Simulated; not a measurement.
# Ta2TiSi3: what a guessed cell relaxes into

Aim: relax a trial structure of Ta2TiSi3 and see where it ends.

Method: DFT PBE, scalar-relativistic, plane waves, PAW.

## Step 1: The structure to begin with

Symmetry: P4/mmm, No. 123, tetragonal system. Conventional cell: a = 4.021 Å, b = 4.021 Å, c = 5.618 Å, α = 90.00°, β = 90.00°, γ = 90.00°. Ti (site symmetry 4/mmm) is surrounded by 2 Si at 1.81 Å and 4 Ta at 2.01 Å. Ta (site symmetry mmm) has 2 Ti at 2.01 Å and 4 Si at 2.70 Å in its first shell of neighbours. Around Si (site symmetry 4mm) lie 1 Ti at 1.81 Å and 1 Si at 2.01 Å and 4 Ta at 2.70 Å. Si (site symmetry 4/mmm) has 8 Si at 3.01 Å and 8 Ta at 3.45 Å in its first shell of neighbours.

As a file:

```cif
data_structure
_symmetry_space_group_name_H-M 'P4/mmm'
_symmetry_Int_Tables_number 123
_cell_length_a 4.0205
_cell_length_b 4.0205
_cell_length_c 5.6178
_cell_angle_alpha 90.000
_cell_angle_beta 90.000
_cell_angle_gamma 90.000
_cell_volume 90.81
loop_
_atom_site_label
_atom_site_type_symbol
_atom_site_symmetry_multiplicity
_atom_site_Wyckoff_symbol
_atom_site_fract_x
_atom_site_fract_y
_atom_site_fract_z
_atom_site_occupancy
Ti1 Ti 1 d 0.50000 0.50000 0.50000 1
Ta1 Ta 2 e 0.00000 0.50000 0.50000 1
Si1 Si 2 h 0.50000 0.50000 0.17848 1
Si2 Si 1 a 0.00000 0.00000 0.00000 1
```

The cell is invented: random cell by space group and Wyckoff sites (P4/mmm, No. 123). Lengths come from tabulated atomic sizes and are only a guess.

## Step 2: A first look at the guess

Contents of input.yaml:

```yaml
crystal:
  lattice:
    - [4.02052062, 0.0, 0.0]
    - [0.0, 4.02052062, 0.0]
    - [0.0, 0.0, 5.61781077]
  atoms:
    - { symbol: Ti, position: [0.5, 0.5, 0.5] }
    - { symbol: Ta, position: [0.0, 0.5, 0.5] }
    - { symbol: Ta, position: [0.5, 0.0, 0.5] }
    - { symbol: Si, position: [0.5, 0.5, 0.17848061] }
    - { symbol: Si, position: [0.5, 0.5, 0.82151939] }
    - { symbol: Si, position: [0.0, 0.0, 0.0] }
basis:
  ecutwfc: 420
kpoints:
  mp_grid: { grid: [4, 4, 4] }
hamiltonian:
  xc: pbe
scf:
  occupations: { method: gaussian, width: 0.1 }
  lower_state_search: "off"
output:
  forces: true
  stress: true
  eigenvalues: true
```

Run with:

```sh
dft run input.yaml --threads 1 --pin off --max-ram 2560MiB --backend cpu --events-out ev --progress --plain --runs-dir out
```

Log, cut to the lines that bear on the results:

```text
Warning: RAYON_NUM_THREADS=1 ignored (pool sized by the plan → 1); use --threads N
[...]
Pseudopotentials: kind: paw
Pseudopotential: Ti, paw, valence charge 12, recommended cutoff 420 eV (normal), Ti.paw
Pseudopotential: Ta, paw, valence charge 13, recommended cutoff 420 eV (normal), Ta.paw
Pseudopotential: Si, paw, valence charge 4, recommended cutoff 420 eV (normal), Si.paw
Functional definition: PBE
[...]
Crystal: 6 atoms, lattice volume = 90.810 Å³
Basis set: ecut = 420 eV, 1787 PW (Γ), exchange–correlation on 54×54×80 points (8 copies of the dense FFT grid, shifted against one another)
Bands: 31, of which v1, the nominal top of the filled ones, is band 25 counted from 1 (24 counted from 0)
Symmetry: 16 space group operations
Space group: P4/mmm (ITA 123), of the structure as read, at distance tolerance 4.5e-5 Å
k-points: 18 of 64
[...]
SCF iter   1: F=—  HF=-24251.420247 eV  |F-HF|=—  |Δ(HF+E_count)|=         —  Δρ=4.16e-2  dr2=2.52e0  ethr=1.77e-3  ⟨swp⟩=6.0  Hψ=2561  notcnv=0
[...]
SCF iter   8: F=-24250.959801 eV  HF=-24250.959801 eV  |F-HF|=3.33e-9  |Δ(HF+E_count)|=  5.24e-10  Δρ=2.34e-6  dr2=8.79e-9  ethr=2.00e-10  ⟨swp⟩=9.5  Hψ=2280  notcnv=0
[...]
SCF converged after 8 iterations
Free energy (F): -24250.959801 eV
[...]
E sigma→0 (E₀):  -24250.952894 eV
Entropy (-TS):   -0.013814 eV (-2.302 meV/atom)
Fermi energy:    14.959441 eV
[...]
--- Forces (eV/Å), atoms counted from 1 ---
  atom   1  Ti     0.00000000     0.00000000     0.00000000
  atom   2  Ta     0.00000000     0.00000000     0.00000000
  atom   3  Ta     0.00000000    -0.00000000     0.00000000
  atom   4  Si     0.00000000     0.00000000    -8.61070960
  atom   5  Si     0.00000000     0.00000000     8.61070960
  atom   6  Si    -0.00000000     0.00000000     0.00000000
[...]
--- Stress (GPa, compression-positive) ---
       73.371009       0.000000       0.000000
        0.000000      73.371009       0.000000
        0.000000       0.000000     109.733279
  P = ⅓ Tr σ = 85.4918 GPa (854.918 kbar)
--- Band table (eV; the first three rows and the last of 18) ---
[...]
```

Run time: 3.8 s. Hardware: 1 thread of Arm Neoverse V1, shared host; peak memory 0.36 GiB.

Read-out: pressure 85.5 GPa, largest force 8.61 eV/Å, gap on this mesh none (metal). A cheap, loose relaxation comes first.

## Step 3: Coarse relaxation

input.yaml, as its differences from that of step 2:

```diff
@@ -25 +25,6 @@
   eigenvalues: true
+relax:
+  adjacent_minimum: "off"
+  f_tol: 0.04
+  max_steps: 70
+  cell: { stress_tol: 0.4 }
```

Run with:

```sh
dft run input.yaml --threads 1 --pin off --max-ram 2560MiB --backend cpu --events-out ev --progress --plain --runs-dir out
```

Log:

```text
Warning: RAYON_NUM_THREADS=1 ignored (pool sized by the plan → 1); use --threads N
Engine: dft, aarch64-unknown-linux-gnu
[... 5 set-up lines as earlier in the session ...]
  parameter kappa = 0.804
  parameter beta = 0.06672455060314922
  exchange = pbe_x(kappa = kappa, mu = beta*pi^2/3)
  correlation = pbe_c(beta = beta)
Crystal: 6 atoms, lattice volume = 90.810 Å³
Basis set: ecut = 420 eV, 1787 PW (Γ), exchange–correlation on 54×54×80 points (8 copies of the dense FFT grid, shifted against one another)
Bands: 31, of which v1, the nominal top of the filled ones, is band 25 counted from 1 (24 counted from 0)
[... 2 set-up lines as earlier in the session ...]
k-points: 18 of 64
Non-local potential: Ti, projectors of the file, l = 0: 3, l = 1: 2, l = 2: 3, l = 3: 1
Non-local potential: Ta, projectors of the file, l = 0: 3, l = 1: 2, l = 2: 2, l = 3: 1
Non-local potential: Si, projectors of the file, l = 0: 2, l = 1: 2, l = 2: 2
PAW form: soft (Blöchl's): semilocal exchange-correlation on the pseudo side does not see the compensation charge
PAW one-centre angular grid: Ti, 590 points (default); XC on 64 Gauss nodes
PAW one-centre angular grid: Ta, 590 points (default); XC on 64 Gauss nodes
PAW one-centre angular grid: Si, 110 points (default); XC on 64 Gauss nodes
Initial density: superposition of atomic densities (neutral atoms: chi_scale 0, normalization atom), corrected by the library's trained network
Initial wavefunctions: pseudopotential atomic-orbital guess
Functional: x = pbe(κ = 0.804, μ = 0.2195149727645171), c = pbe(β = 0.06672455060314922)
SCF iter   1: F=—  HF=-24251.420247 eV  |F-HF|=—  |Δ(HF+E_count)|=         —  Δρ=4.16e-2  dr2=2.52e0  ethr=1.77e-3  ⟨swp⟩=6.0  Hψ=2561  notcnv=0
preconditioner: auto → Resta (q_TF=auto, 2.470 Å⁻¹)  ε∞=11.8  [insulator: Δε(μ)=0.113 eV  Ē_g=6.047 eV  σ=0.100 eV  W_gap=0.57  n_scr=20 (ndim 8)  ℏωp=19.9 eV  f_vac=0.000  D(μ)=1.82/eV (n_scr^D=6)  ε∞_Penn≈11.8]
SCF iter   2: F=—  HF=-24251.057816 eV  |F-HF|=—  |Δ(HF+E_count)|=   3.62e-1  Δρ=1.84e-2  dr2=4.74e-1  ethr=1.77e-3  ⟨swp⟩=2.2  Hψ=916  notcnv=0  defer=16
preconditioner: auto → Kerker (q_TF=auto, 2.470 Å⁻¹)  [metal: Δε(μ)=0.070 eV  Ē_g=5.986 eV  σ=0.100 eV  W_gap=0.38  n_scr=20 (ndim 8)  ℏωp=19.9 eV  f_vac=0.000  D(μ)=2.05/eV (n_scr^D=14)]
SCF iter   3: F=—  HF=-24250.960699 eV  |F-HF|=—  |Δ(HF+E_count)|=   9.71e-2  Δρ=2.65e-3  dr2=6.38e-3  ethr=9.48e-4  ⟨swp⟩=2.1  Hψ=788  notcnv=0  defer=17
SCF iter   4: F=—  HF=-24250.960121 eV  |F-HF|=—  |Δ(HF+E_count)|=   5.77e-4  Δρ=8.83e-4  dr2=8.10e-4  ethr=1.28e-5  ⟨swp⟩=2.3  Hψ=975  notcnv=0  defer=17
SCF iter   5: F=—  HF=-24250.960070 eV  |F-HF|=—  |Δ(HF+E_count)|=   5.15e-5  Δρ=1.79e-4  dr2=4.30e-5  ethr=1.62e-6  ⟨swp⟩=2.2  Hψ=690  notcnv=0  defer=17
SCF iter   6: F=—  HF=-24250.959801 eV  |F-HF|=—  |Δ(HF+E_count)|=   2.69e-4  Δρ=4.53e-5  dr2=2.34e-6  ethr=8.60e-8  ⟨swp⟩=2.0  Hψ=738  notcnv=0  defer=17
SCF iter   7: F=—  HF=-24250.959801 eV  |F-HF|=—  |Δ(HF+E_count)|=   2.21e-7  Δρ=1.05e-5  dr2=1.23e-7  ethr=4.68e-9  ⟨swp⟩=2.0  Hψ=751  notcnv=0  defer=17
SCF iter   8: F=-24250.959801 eV  HF=-24250.959801 eV  |F-HF|=3.33e-9  |Δ(HF+E_count)|=  5.24e-10  Δρ=2.34e-6  dr2=8.79e-9  ethr=2.00e-10  ⟨swp⟩=9.5  Hψ=2280  notcnv=0
SCF 1 converged in 8 iterations: F = -24250.959801 eV  dr2 = 8.79e-9
relax step   1: F+E_penalty+E_count = -24250.95980099 eV  Δ(F+E_penalty+E_count) = +0.000e0 eV  max|allowed force component| = 8.611e0 eV/Å  Δτ_max = 0.0000 Å  P = +85.492 GPa  Ω = 90.810 Å³  (8 SCF iters, dr2 threshold 1.00e-7 eV, accepted)
Crystal: 6 atoms, lattice volume = 103.294 Å³
Basis set: ecut = 420 eV, 1963 PW (Γ), exchange–correlation on 54×54×80 points (8 copies of the dense FFT grid, shifted against one another)
Initial density: handed on by an earlier stage of this run
Initial wavefunctions: those handed on with the density
SCF iter   1: F=—  HF=-24258.238766 eV  |F-HF|=—  |Δ(HF+E_count)|=         —  Δρ=6.62e-2  dr2=1.47e1  ethr=3.10e-3  ⟨swp⟩=8.3  Hψ=2503  notcnv=0
preconditioner: auto → Kerker (q_TF=auto, 2.418 Å⁻¹)  [metal: Δε(μ)=0.081 eV  Ē_g=5.405 eV  σ=0.100 eV  W_gap=0.38  n_scr=28 (ndim 8)  ℏωp=18.6 eV  f_vac=0.000  D(μ)=4.34/eV (n_scr^D=36)]
SCF iter   2: F=—  HF=-24257.101336 eV  |F-HF|=—  |Δ(HF+E_count)|=    1.14e0  Δρ=2.87e-2  dr2=3.37e0  ethr=3.10e-3  ⟨swp⟩=2.7  Hψ=977  notcnv=0  defer=10
SCF iter   3: F=—  HF=-24256.731898 eV  |F-HF|=—  |Δ(HF+E_count)|=   3.69e-1  Δρ=6.28e-3  dr2=2.17e-1  ethr=3.10e-3  ⟨swp⟩=2.4  Hψ=831  notcnv=0  defer=10
SCF iter   4: F=—  HF=-24256.703816 eV  |F-HF|=—  |Δ(HF+E_count)|=   2.81e-2  Δρ=1.38e-3  dr2=5.28e-3  ethr=4.34e-4  ⟨swp⟩=1.9  Hψ=757  notcnv=0  defer=16
SCF iter   5: F=—  HF=-24256.703179 eV  |F-HF|=—  |Δ(HF+E_count)|=   6.37e-4  Δρ=4.23e-4  dr2=3.87e-4  ethr=1.06e-5  ⟨swp⟩=2.1  Hψ=710  notcnv=0  defer=16
SCF iter   6: F=—  HF=-24256.703088 eV  |F-HF|=—  |Δ(HF+E_count)|=   9.11e-5  Δρ=1.46e-4  dr2=3.18e-5  ethr=7.74e-7  ⟨swp⟩=2.1  Hψ=742  notcnv=0  defer=16
SCF iter   7: F=—  HF=-24256.703086 eV  |F-HF|=—  |Δ(HF+E_count)|=   1.61e-6  Δρ=4.26e-5  dr2=2.36e-6  ethr=6.37e-8  ⟨swp⟩=2.0  Hψ=734  notcnv=0  defer=17
SCF iter   8: F=-24256.703086 eV  HF=-24256.703086 eV  |F-HF|=1.05e-7  |Δ(HF+E_count)|=   3.12e-8  Δρ=1.01e-5  dr2=1.79e-7  ethr=1.20e-9  ⟨swp⟩=10.6  Hψ=2845  notcnv=0
SCF 2 converged in 8 iterations: F = -24256.703086 eV  dr2 = 1.79e-7
relax step   2: F+E_penalty+E_count = -24256.70308618 eV  Δ(F+E_penalty+E_count) = -5.743e0 eV  max|allowed force component| = 2.989e0 eV/Å  Δτ_max = 0.0502 Å  P = +48.274 GPa  Ω = 103.294 Å³  energy of the carried Pulay correction = -7.503e-3 eV  (8 SCF iters, dr2 threshold 6.00e-7 eV, accepted)
Crystal: 6 atoms, lattice volume = 114.302 Å³
Basis set: ecut = 420 eV, 2213 PW (Γ), exchange–correlation on 54×54×80 points (8 copies of the dense FFT grid, shifted against one another)
SCF iter   1: F=—  HF=-24260.178309 eV  |F-HF|=—  |Δ(HF+E_count)|=         —  Δρ=3.75e-2  dr2=5.77e0  ethr=3.10e-3  ⟨swp⟩=7.6  Hψ=2384  notcnv=0
preconditioner: auto → Kerker (q_TF=auto, 2.377 Å⁻¹)  [metal: Δε(μ)=0.016 eV  Ē_g=5.062 eV  σ=0.100 eV  W_gap=0.09  n_scr=28 (ndim 8)  ℏωp=17.7 eV  f_vac=0.000  D(μ)=4.52/eV (n_scr^D=36)]
SCF iter   2: F=—  HF=-24259.692950 eV  |F-HF|=—  |Δ(HF+E_count)|=   4.85e-1  Δρ=1.58e-2  dr2=1.48e0  ethr=3.10e-3  ⟨swp⟩=2.2  Hψ=888  notcnv=0  defer=14
SCF iter   3: F=—  HF=-24259.514378 eV  |F-HF|=—  |Δ(HF+E_count)|=   1.79e-1  Δρ=5.07e-3  dr2=1.77e-1  ethr=2.96e-3  ⟨swp⟩=2.0  Hψ=669  notcnv=0  defer=16
SCF iter   4: F=—  HF=-24259.489449 eV  |F-HF|=—  |Δ(HF+E_count)|=   2.49e-2  Δρ=9.95e-4  dr2=1.25e-3  ethr=3.55e-4  ⟨swp⟩=2.2  Hψ=797  notcnv=0  defer=19
SCF iter   5: F=—  HF=-24259.489731 eV  |F-HF|=—  |Δ(HF+E_count)|=   2.82e-4  Δρ=4.06e-4  dr2=3.56e-4  ethr=2.50e-6  ⟨swp⟩=2.7  Hψ=1021  notcnv=0  defer=19
SCF iter   6: F=—  HF=-24259.489622 eV  |F-HF|=—  |Δ(HF+E_count)|=   1.09e-4  Δρ=1.13e-4  dr2=2.34e-5  ethr=7.11e-7  ⟨swp⟩=2.0  Hψ=722  notcnv=0  defer=19
SCF iter   7: F=—  HF=-24259.489621 eV  |F-HF|=—  |Δ(HF+E_count)|=   1.00e-6  Δρ=2.69e-5  dr2=1.09e-6  ethr=4.68e-8  ⟨swp⟩=2.1  Hψ=717  notcnv=0  defer=19
SCF iter   8: F=-24259.489622 eV  HF=-24259.489622 eV  |F-HF|=4.63e-8  |Δ(HF+E_count)|=   3.21e-7  Δρ=6.99e-6  dr2=9.93e-8  ethr=1.20e-9  ⟨swp⟩=9.6  Hψ=2493  notcnv=0
SCF 3 converged in 8 iterations: F = -24259.489622 eV  dr2 = 9.93e-8
relax step   3: F+E_penalty+E_count = -24259.48962156 eV  Δ(F+E_penalty+E_count) = -2.787e0 eV  max|allowed force component| = 1.379e0 eV/Å  Δτ_max = 0.0198 Å  P = +27.086 GPa  Ω = 114.302 Å³  energy of the carried Pulay correction = -1.337e-2 eV  (8 SCF iters, dr2 threshold 6.00e-7 eV, accepted)
[... 12 lines left out ...]
relax step   4: F+E_penalty+E_count = -24261.01432087 eV  Δ(F+E_penalty+E_count) = -1.525e0 eV  max|allowed force component| = 2.784e-1 eV/Å  Δτ_max = 0.0175 Å  P = +11.840 GPa  Ω = 126.364 Å³  energy of the carried Pulay correction = -1.912e-2 eV  (8 SCF iters, dr2 threshold 6.00e-7 eV, accepted)
[... 12 lines left out ...]
relax step   5: F+E_penalty+E_count = -24261.53708469 eV  Δ(F+E_penalty+E_count) = -5.228e-1 eV  max|allowed force component| = 5.379e-2 eV/Å  Δτ_max = 0.0094 Å  P = +0.811 GPa  Ω = 140.032 Å³  energy of the carried Pulay correction = -2.493e-2 eV  (8 SCF iters, dr2 threshold 6.00e-7 eV, accepted)
[... 12 lines left out ...]
relax step   6: F+E_penalty+E_count = -24261.54017309 eV  Δ(F+E_penalty+E_count) = -3.088e-3 eV  max|allowed force component| = 1.042e-2 eV/Å  Δτ_max = 0.0003 Å  P = -0.063 GPa  Ω = 141.411 Å³  energy of the carried Pulay correction = -2.548e-2 eV  (7 SCF iters, dr2 threshold 6.00e-7 eV, accepted)
[... 12 lines left out ...]
relax step   7: F+E_penalty+E_count = -24261.65624906 eV  Δ(F+E_penalty+E_count) = -1.161e-1 eV  max|allowed force component| = 4.853e-3 eV/Å  Δτ_max = 0.0000 Å  P = +0.950 GPa  Ω = 141.411 Å³  stress off target by 1.32e0 GPa  SCF on the basis re-selected at this cell (its energy is not comparable with the rows above)  (7 SCF iters)
[... 13 lines left out ...]
relax step   8: F+E_penalty+E_count = -24261.66137232 eV  Δ(F+E_penalty+E_count) = -5.123e-3 eV  max|allowed force component| = 5.505e-3 eV/Å  Δτ_max = 0.0005 Å  P = +0.110 GPa  Ω = 142.965 Å³  energy of the carried Pulay correction = -2.933e-4 eV  (7 SCF iters, dr2 threshold 6.00e-7 eV, accepted)
iter 1 solved again at ethr=2.97e-7 eV; its pass at ethr=3.10e-3 eV (dr2=1.48e-4 eV) is discarded
SCF iter   1: F=—  HF=-24261.661470 eV  |F-HF|=—  |Δ(HF+E_count)|=         —  Δρ=8.96e-5  dr2=2.99e-7  ethr=2.97e-7  ⟨swp⟩=3.4  Hψ=3843  notcnv=0
preconditioner: auto → Kerker (q_TF=auto, 2.290 Å⁻¹)  [metal: Δε(μ)=0.030 eV  Ē_g=4.393 eV  σ=0.100 eV  W_gap=0.16  n_scr=28 (ndim 8)  ℏωp=15.8 eV  f_vac=0.000  D(μ)=4.10/eV (n_scr^D=28)]
SCF iter   2: F=—  HF=-24261.661633 eV  |F-HF|=—  |Δ(HF+E_count)|=   1.63e-4  Δρ=4.54e-5  dr2=8.52e-8  ethr=5.99e-10  ⟨swp⟩=2.6  Hψ=909  notcnv=0
SCF iter   3: F=—  HF=-24261.661655 eV  |F-HF|=—  |Δ(HF+E_count)|=   2.27e-5  Δρ=3.53e-6  dr2=2.60e-8  ethr=1.70e-10  ⟨swp⟩=2.1  Hψ=713  notcnv=0
SCF iter   4: F=-24261.661655 eV  HF=-24261.661655 eV  |F-HF|=4.33e-10  |Δ(HF+E_count)|=   2.08e-8  Δρ=9.34e-7  dr2=2.87e-9  ethr=7.68e-12  ⟨swp⟩=3.7  Hψ=2252  notcnv=0
SCF 9 converged in 4 iterations: F = -24261.661655 eV  dr2 = 2.87e-9
relax step   9: F+E_penalty+E_count = -24261.66165548 eV  Δ(F+E_penalty+E_count) = -2.832e-4 eV  max|allowed force component| = 5.531e-3 eV/Å  Δτ_max = 0.0000 Å  P = +0.108 GPa  Ω = 142.965 Å³  stress off target by 1.30e-1 GPa  SCF on the basis re-selected at this cell (its energy is not comparable with the rows above)  (4 SCF iters)
basis re-selected at this cell: Δ(F+E_penalty+E_count) = -2.832e-4 eV, ΔP = -0.001 GPa vs the last step (what re-selecting the basis moved, of the pressure what is left beyond the Pulay correction that the steps carried, after the strain that the cell walked since its last selection, with what the two solves' SCF thresholds leave and, on support functions, any second-order correction that the steps lacked; it is no measure of the basis error at this ecutwfc). This SCF's stress stands 1.30e-1 GPa from its target on what of the cell is left free (relax.cell.stress_tol is 4.00e-1 GPa) and its largest allowed force component is 5.53e-3 eV/Å (relax.f_tol is 4.00e-2 eV/Å): within both
SCF converged after 4 iterations
Free energy (F): -24261.661655 eV
Harris-Foulkes:  -24261.661655 eV  (|F-HF|=4.33e-10)
Internal energy: -24261.641172 eV  (E = F + TS)
E sigma→0 (E₀):  -24261.651414 eV
Entropy (-TS):   -0.020483 eV (-3.414 meV/atom)
Fermi energy:    8.470743 eV
--- Per-component energies (eV) ---
  E_band       = -659.761145
  E_kinetic    = 1122.154866
  E_local      = -5077.465647  (includes V_loc(G=0)·N_el)
  E_nonlocal   = 120.211417
  E_hartree    = 2122.586585
  E_xc         = -693.266931
  E_vxc        = -661.258777  (∫ρ·V_xc dr)
  E_paw        = -19381.095616  (= ΣΔE_a)
  E_vpaw       = -408.578078  (= ΣTr[D̂ρ^β])
  E_aug_tail   = 0.000444  (compensation charges beyond the density's cutoff)
  E_ewald      = -2474.766290
  E_smearing   = -0.020483  (= −TS)
  E_closure    = 0.000000  (closes the sum)
  Σ components = -24261.661655   (vs F -24261.661655, Δ=0.00e0)
--- Forces (eV/Å), atoms counted from 1 ---
  atom   1  Ti    -0.00000000    -0.00000000     0.00000000
  atom   2  Ta    -0.00000000     0.00000000    -0.00000000
  atom   3  Ta     0.00000000     0.00000000     0.00000000
  atom   4  Si    -0.00000000     0.00000000    -0.00553057
  atom   5  Si     0.00000000     0.00000000     0.00553057
  atom   6  Si    -0.00000000    -0.00000000    -0.00000000
  max |Σ_I F_I| component: 1.73e-18 eV/Å
--- Stress (GPa, compression-positive) ---
        0.097487      -0.000000       0.000000
       -0.000000       0.097487      -0.000000
        0.000000      -0.000000       0.130391
  P = ⅓ Tr σ = 0.1085 GPa (1.085 kbar)
--- Band table (eV; the first three rows and the last of 18) ---
  k-point 0: bands = ["-59.9854", "-59.9598", "-46.8148", "-27.1929", "-27.1929", "-26.6794", "-26.6052", "-26.3264", "-26.3264", "-23.2884", "-22.5904", "-22.5904", "-1.5569", "2.5425", "2.5954", "3.2754", "4.5496", "5.2245", "5.2245", "5.6723", "5.9384", "6.3866", "6.3866", "6.6987", "8.5405", "8.6745", "9.7295", "9.7295", "9.7897", "10.9415", "10.9415"]
  k-point 1: bands = ["-59.9854", "-59.9598", "-46.8148", "-27.1929", "-27.1929", "-26.6794", "-26.6052", "-26.3264", "-26.3264", "-23.2884", "-22.5904", "-22.5904", "-1.4322", "1.5385", "2.6867", "4.3010", "4.5504", "5.0053", "5.0053", "5.7957", "5.9394", "6.5527", "6.9363", "6.9363", "8.6001", "8.6885", "9.6076", "9.6076", "10.1800", "10.1800", "10.3472"]
  k-point 2: bands = ["-59.9854", "-59.9598", "-46.8148", "-27.1929", "-27.1929", "-26.6794", "-26.6053", "-26.3264", "-26.3264", "-23.2884", "-22.5904", "-22.5904", "-1.2779", "0.9849", "2.7333", "4.5512", "4.7235", "4.8579", "4.8579", "5.9405", "6.2803", "6.4020", "7.6682", "7.6682", "8.4709", "8.8794", "9.0004", "9.0004", "9.7314", "9.7314", "10.3020"]
  k-point 17: bands = ["-59.9709", "-59.9709", "-46.8482", "-26.6292", "-26.6292", "-26.5609", "-26.4898", "-26.4454", "-26.2361", "-23.4927", "-23.4927", "-23.3379", "-0.4554", "1.8753", "2.2265", "4.7172", "4.7172", "5.3566", "5.3566", "5.3966", "6.8850", "7.6680", "7.7596", "7.7596", "8.8096", "8.8096", "9.3615", "9.7474", "9.8877", "9.8877", "10.2723"]
--- Relaxed structure (7 steps of the walk, 7 accepted, 2 SCFs on fresh bases) ---
  F+E_penalty+E_count = -24261.66165548 eV   max|allowed force component| = 5.531e-3 eV/Å   (the final SCF, on the basis selected at the relaxed cell)
  cell:  # Å, volume = 142.9653 Å³
    - [4.590039027204666, -1.5504391430363e-33, 0.0]
    - [-1.5504391430363e-33, 4.590039027204666, 0.0]
    - [0.0, 0.0, 6.785748234322659]
  atoms:
    - { symbol: Ti, position: [0.49999999999999994, 0.49999999999999994, 0.5] }
    - { symbol: Ta, position: [-4.129290735515106e-36, 0.49999999999999994, 0.5] }
    - { symbol: Ta, position: [0.49999999999999994, 2.806787188643926e-37, 0.5] }
    - { symbol: Si, position: [0.49999999999999994, 0.49999999999999994, 0.1611983978355291] }
    - { symbol: Si, position: [0.49999999999999994, 0.49999999999999994, 0.8388016021644711] }
    - { symbol: Si, position: [4.1419602610193975e-37, -2.8067871886437332e-37, -1.0292998150575579e-19] }
```

Run time: 39 s. Hardware: 1 thread of Arm Neoverse V1, shared host; peak memory 0.42 GiB.

The steps of the relaxation:

| step | energy from step 1 (eV/cell) | largest force component (eV/Å) | pressure (GPa) | volume (Å³) |
| --- | --- | --- | --- | --- |
| 1 | 0.0000 | 8.6107 | 85.49 | 90.81 |
| 2 | -5.7433 | 2.9888 | 48.27 | 103.29 |
| 3 | -8.5298 | 1.3790 | 27.09 | 114.30 |
| 4 | -10.0545 | 0.2784 | 11.84 | 126.36 |
| 5 | -10.5773 | 0.0538 | 0.81 | 140.03 |
| 6 | -10.5804 | 0.0104 | -0.06 | 141.41 |
| 7 | -10.6964 | 0.0049 | 0.95 | 141.41 |
| 8 | -10.7016 | 0.0055 | 0.11 | 142.97 |
| 9 | -10.7019 | 0.0055 | 0.11 | 142.97 |

Step 1 is the start. Steps 7, 9 each repeat the geometry before them on a plane-wave basis chosen anew, so the energy can jump there without any move.

|  | before | after | change |
| --- | --- | --- | --- |
| a (Å) | 4.021 | 4.590 | +14.2 % |
| b (Å) | 4.021 | 4.590 | +14.2 % |
| c (Å) | 5.618 | 6.786 | +20.8 % |
| volume (Å³/atom) | 15.13 | 23.83 | +57.4 % |
| shortest distance (Å) | 1.806 | 2.188 | +21.1 % |
| space group (0.01 Å) | P4/mmm | P4/mmm | same |

The run keeps the 16 symmetry operations of the start, so it could not have lowered the symmetry.

(Part 1 of 2 ends here.)
